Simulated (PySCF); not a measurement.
# C₇H₁₂O: a tour of settings

Aim: see how C₇H₁₂O (`CC#CCCOCC`) answers to the choice of functional, basis, grid and SCF options, and what happens with inputs that are wrong on purpose.

The runs use PySCF 2.14.0, with density-fitted response routines of our own; the level of theory stands in each step. All values are computed, except where a source is named. Atoms are numbered from 0 throughout.

## (1) The molecule as given

20 atoms, charge 0, multiplicity 1; geometry from: GFN2-xTB, altered.

Bonds of the start (Å): C0–C1 0.72, C1–C2 1.92, C2–C3 1.45, C3–C4 1.53, C4–O5 1.41, O5–C6 1.41, C6–C7 1.53, C0–H8 1.09, C0–H9 1.09, C0–H10 1.09, C3–H11 1.09, C3–H12 1.09, C4–H13 1.10, C4–H14 1.10, C6–H15 1.09, C6–H16 1.10, C7–H17 1.09, C7–H18 1.09, C7–H19 1.09.

## (2) NMR shieldings: B97-2/6-311G**

The job: settings as JSON, then the geometry in Å.

```
{"job": {"kind": "nmr", "xc": "B97-2", "basis": "6-311G**", "pop": false, "scf": {"damp": 0.9, "max_cycle": 99}}, "charge": 0, "multiplicity": 1}
C      4.295930     0.793755    -0.124895
C      3.648748     0.523426    -0.303692
C      1.937504    -0.200419    -0.795631
C      0.643793    -0.739886    -1.164357
C     -0.440947    -0.326632    -0.166942
O     -1.672243    -0.831845    -0.636370
C     -2.739591    -0.747717     0.277449
C     -3.230181     0.675614     0.539456
H      4.405786     1.799672    -0.529410
H      5.086984     0.162899    -0.529446
H      4.398409     0.836000     0.959121
H      0.360899    -0.376511    -2.155679
H      0.695426    -1.830920    -1.205305
H     -0.215607    -0.735736     0.830928
H     -0.468309     0.770000    -0.087245
H     -3.540560    -1.334090    -0.181470
H     -2.456295    -1.224017     1.229864
H     -2.492202     1.248657     1.095657
H     -4.148788     0.640993     1.118592
H     -3.426725     1.177766    -0.404562
```

Level: GIAO B97-2/6-311G** NMR shielding, non-relativistic, gas phase.

Started as:

```sh
> OMP_NUM_THREADS=1 python probes_run.py task.json out
```

The driver reads the jobs from task.json and runs them one after another.

What it wrote:

```text
damping 0.90 in the first 6 cycles
final grid: 154128 points
cycle   1  E = -346.5515416457  dE =  3.326e+00  |g| = 1.663e+00  |ddm| = 6.908e+00
cycle   2  E = -346.8051936820  dE = -2.537e-01  |g| = 1.037e+00  |ddm| = 1.516e+00
cycle   3  E = -346.9486774241  dE = -1.435e-01  |g| = 8.759e-01  |ddm| = 9.389e-01
cycle   4  E = -347.0087208603  dE = -6.004e-02  |g| = 6.229e-01  |ddm| = 5.955e-01
cycle   5  E = -347.0424874177  dE = -3.377e-02  |g| = 5.167e-01  |ddm| = 4.252e-01
cycle   6  E = -346.9285813767  dE =  1.139e-01  |g| = 8.492e-01  |ddm| = 2.465e+00
cycle   7  E = -344.9140787062  dE =  2.015e+00  |g| = 2.315e+00  |ddm| = 4.489e+00
cycle   8  E = -346.5346958498  dE = -1.621e+00  |g| = 1.214e+00  |ddm| = 4.630e+00
cycle   9  E = -346.8348459958  dE = -3.002e-01  |g| = 8.472e-01  |ddm| = 6.704e-01
cycle  10  E = -346.9309872855  dE = -9.614e-02  |g| = 7.168e-01  |ddm| = 3.698e-01
[... 4 cycles left out ...]
cycle  15  E = -347.0920443542  dE = -5.290e-02  |g| = 6.764e-02  |ddm| = 4.676e-01
cycle  16  E = -347.0908672506  dE =  1.177e-03  |g| = 8.620e-02  |ddm| = 1.586e-01
cycle  17  E = -347.0930964526  dE = -2.229e-03  |g| = 1.079e-02  |ddm| = 1.148e-01
cycle  18  E = -347.0931325054  dE = -3.605e-05  |g| = 2.677e-03  |ddm| = 1.211e-02
cycle  19  E = -347.0931353924  dE = -2.887e-06  |g| = 6.546e-04  |ddm| = 6.732e-03
cycle  20  E = -347.0931358932  dE = -5.007e-07  |g| = 4.041e-04  |ddm| = 4.548e-03
cycle  21  E = -347.0931360321  dE = -1.389e-07  |g| = 2.318e-04  |ddm| = 3.096e-03
cycle  22  E = -347.0931360584  dE = -2.629e-08  |g| = 1.055e-04  |ddm| = 1.229e-03
cycle  23  E = -347.0931360619  dE = -3.546e-09  |g| = 2.479e-05  |ddm| = 2.401e-04
cycle  24  E = -347.0931360622  dE = -2.582e-10  |g| = 7.961e-06  |ddm| = 1.210e-04
converged SCF energy = -347.0931360622

GIAO shielding tensors (ppm)
atom      isotropic    diamagn.    paramagn.     s11        s22        s33       span
  0 C      238.731     236.000       2.731    137.388    138.654    440.150    302.761
  1 C      347.791     339.334       8.456   -414.184   -410.402   1867.957   2282.141
  2 C     -845.748     263.983   -1109.731  -2303.448   -122.512   -111.285   2192.162
  3 C      101.310     243.690    -142.380     82.839    102.958    118.133     35.294
  4 C      123.229     249.184    -125.955     87.453    102.804    179.429     91.975
  5 O      280.200     392.078    -111.877    240.024    271.314    329.262     89.238
  6 C      120.449     240.137    -119.688     89.799    103.515    168.033     78.234
  7 C      173.636     247.115     -73.479    155.575    176.531    188.802     33.228
  8 H       18.920      18.750       0.171      7.621     11.907     37.233     29.612
  9 H       19.285      25.115      -5.830      8.594     12.624     36.638     28.044
 10 H       19.222      15.483       3.740      8.561     12.306     36.801     28.241
 11 H       22.581      29.855      -7.274     12.709     23.807     31.227     18.518
 12 H       22.516      29.616      -7.100     12.461     23.852     31.236     18.775
 13 H       28.861      33.305      -4.445     23.899     27.262     35.421     11.522
 14 H       28.146      33.900      -5.754     24.626     25.093     34.720     10.094
 15 H       27.806      28.749      -0.943     22.868     28.144     32.406      9.538
 16 H       28.365      30.106      -1.741     23.680     28.901     32.514      8.834
 17 H       30.610      31.060      -0.451     26.375     29.994     35.461      9.086
 18 H       31.312      28.323       2.989     27.925     28.668     37.344      9.419
 19 H       31.023      29.604       1.419     27.771     28.995     36.303      8.533
```

It took 47 s on 1 thread of Arm Neoverse V2, shared host; peak memory 0.8 GiB.

A normal end doesn't make this result sound: one atom of the first bond was moved so that the bond is 0.5 times as long.

## (3) NMR shieldings: HSE06/cc-pCVDZ

The job, as its differences from that of step 2:

```diff
@@ -1,4 +1,4 @@
-{"job": {"kind": "nmr", "xc": "B97-2", "basis": "6-311G**", "pop": false, "scf": {"damp": 0.9, "max_cycle": 99}}, "charge": 0, "multiplicity": 1}
+{"job": {"kind": "nmr", "xc": "HSE06", "basis": "cc-pCVDZ", "pop": true, "scf": {"max_cycle": 3, "level_shift": 0.9}}, "charge": 0, "multiplicity": 1}
 C      4.295930     0.793755    -0.124895
-C      3.648748     0.523426    -0.303692
+C      3.001567     0.253096    -0.482489
 C      1.937504    -0.200419    -0.795631
```

With the program's defaults for keys left out, this is: HSE06/cc-pCVDZ.

What it wrote:

```text
KeyError: 'Element h (Z=1) not found in basis cc-pCVDZ version 0'
```

It took 0.02 s on 1 thread of Arm Neoverse V2, shared host.

Why it failed: The basis cc-pCVDZ has no functions for an element of the molecule, so the input was refused before any integral. Cure: choose a basis that covers all elements.

## (4) Nuclear shieldings: mPW1PW91/pcSseg-1

The job, as its differences from that of step 3:

```diff
@@ -1,2 +1,2 @@
-{"job": {"kind": "nmr", "xc": "HSE06", "basis": "cc-pCVDZ", "pop": true, "scf": {"max_cycle": 3, "level_shift": 0.9}}, "charge": 0, "multiplicity": 1}
+{"job": {"kind": "nmr", "xc": "mPW1PW91", "basis": "pcSseg-1", "pop": false, "scf": {"conv": 1e-11}}, "charge": 0, "multiplicity": 1}
 C      4.295930     0.793755    -0.124895
```

With the program's defaults for keys left out, this is: GIAO mPW1PW91/pcSseg-1 NMR shielding, non-relativistic, gas phase.

What it wrote:

```text
final grid: 154128 points
cycle   1  E = -348.9091756814  dE =  9.044e-01  |g| = 6.360e-01  |ddm| = 4.232e+00
cycle   2  E = -348.8661391750  dE =  4.304e-02  |g| = 8.207e-01  |ddm| = 1.684e+00
cycle   3  E = -348.9924871319  dE = -1.263e-01  |g| = 1.196e-01  |ddm| = 9.952e-01
cycle   4  E = -348.9950665818  dE = -2.579e-03  |g| = 3.149e-02  |ddm| = 1.357e-01
cycle   5  E = -348.9952980321  dE = -2.315e-04  |g| = 7.251e-03  |ddm| = 3.755e-02
cycle   6  E = -348.9953043201  dE = -6.288e-06  |g| = 4.925e-03  |ddm| = 8.174e-03
cycle   7  E = -348.9953099444  dE = -5.624e-06  |g| = 1.144e-03  |ddm| = 4.064e-03
cycle   8  E = -348.9953102645  dE = -3.201e-07  |g| = 1.529e-04  |ddm| = 1.086e-03
cycle   9  E = -348.9953102705  dE = -5.926e-09  |g| = 3.627e-05  |ddm| = 2.035e-04
cycle  10  E = -348.9953102707  dE = -2.888e-10  |g| = 1.397e-05  |ddm| = 4.428e-05
cycle  11  E = -348.9953102708  dE = -4.468e-11  |g| = 2.231e-06  |ddm| = 1.394e-05
cycle  12  E = -348.9953102708  dE = -2.160e-12  |g| = 1.443e-06  |ddm| = 3.598e-06
converged SCF energy = -348.9953102708

GIAO shielding tensors (ppm)
atom      isotropic    diamagn.    paramagn.     s11        s22        s33       span
  0 C      181.133     253.156     -72.023    173.900    174.003    195.495     21.594
  1 C      103.021     268.031    -165.010     17.005     21.218    270.839    253.834
  2 C      104.203     263.376    -159.173     17.371     18.466    276.773    259.402
  3 C      162.727     251.978     -89.250    144.396    164.387    179.399     35.003
  4 C      113.289     250.250    -136.961     78.714     99.938    161.215     82.501
  5 O      280.577     399.708    -119.131    243.542    278.686    319.503     75.960
  6 C      115.955     242.439    -126.485     84.425     97.324    166.115     81.689
  7 C      169.876     249.161     -79.285    151.222    173.653    184.753     33.531
  8 H       29.826      28.903       0.923     24.632     28.181     36.665     12.033
  9 H       29.814      25.539       4.274     24.625     27.988     36.828     12.203
 10 H       29.863      31.012      -1.149     24.630     28.377     36.583     11.953
 11 H       29.257      31.125      -1.868     24.114     29.521     34.135     10.021
 12 H       29.200      30.658      -1.457     24.148     29.256     34.197     10.049
 13 H       28.664      34.515      -5.852     25.086     28.886     32.019      6.933
 14 H       27.876      35.214      -7.338     22.723     29.039     31.865      9.142
 15 H       27.664      28.407      -0.743     22.209     27.511     33.272     11.062
 16 H       28.185      30.600      -2.415     23.261     28.577     32.718      9.456
 17 H       30.107      32.206      -2.099     25.668     30.222     34.433      8.765
 18 H       30.930      27.171       3.759     27.225     27.847     37.718     10.493
 19 H       30.645      29.828       0.817     27.121     28.648     36.167      9.046
```

It took 24 s on 1 thread of Arm Neoverse V2, shared host; peak memory 0.92 GiB.

Shifts follow as δ = σ(reference) − σ, with reference shieldings (ppm) from runs at the same level and on the same kind of geometry: ¹H TMS 31.77, ¹³C TMS 186.1, ¹⁷O H2O 334.9. The references are single molecules in the gas phase, so shifts against H2O, NH3, PH3, H3PO4 or CFCl3 are not on the usual liquid scales and can be off by tens of ppm. Atoms listed in one row are averaged.

```tsv
atoms	environment	σ (ppm)	δ (ppm)
C1	alkyne carbon	103.0	83.0
C2	alkyne carbon	104.2	81.9
C4	sp3 CH2 bonded to O	113.3	72.8
C6	sp3 CH2 bonded to O	116.0	70.1
C3	propargylic sp3 CH2	162.7	23.3
C7	methyl carbon	169.9	16.2
C0	propargylic methyl carbon	181.1	4.9
H15, H16	hydrogen on an sp3 CH2 bonded to O	27.92	3.84
H13, H14	hydrogen on an sp3 CH2 bonded to O	28.27	3.50
H11, H12	hydrogen on a propargylic sp3 CH2	29.23	2.54
H8, H9, H10	hydrogen on a propargylic methyl carbon	29.83	1.93
H17, H18, H19	hydrogen on a methyl carbon	30.56	1.21
O5	ether oxygen	280.6	54.3
```

[end of part 1 of 2]
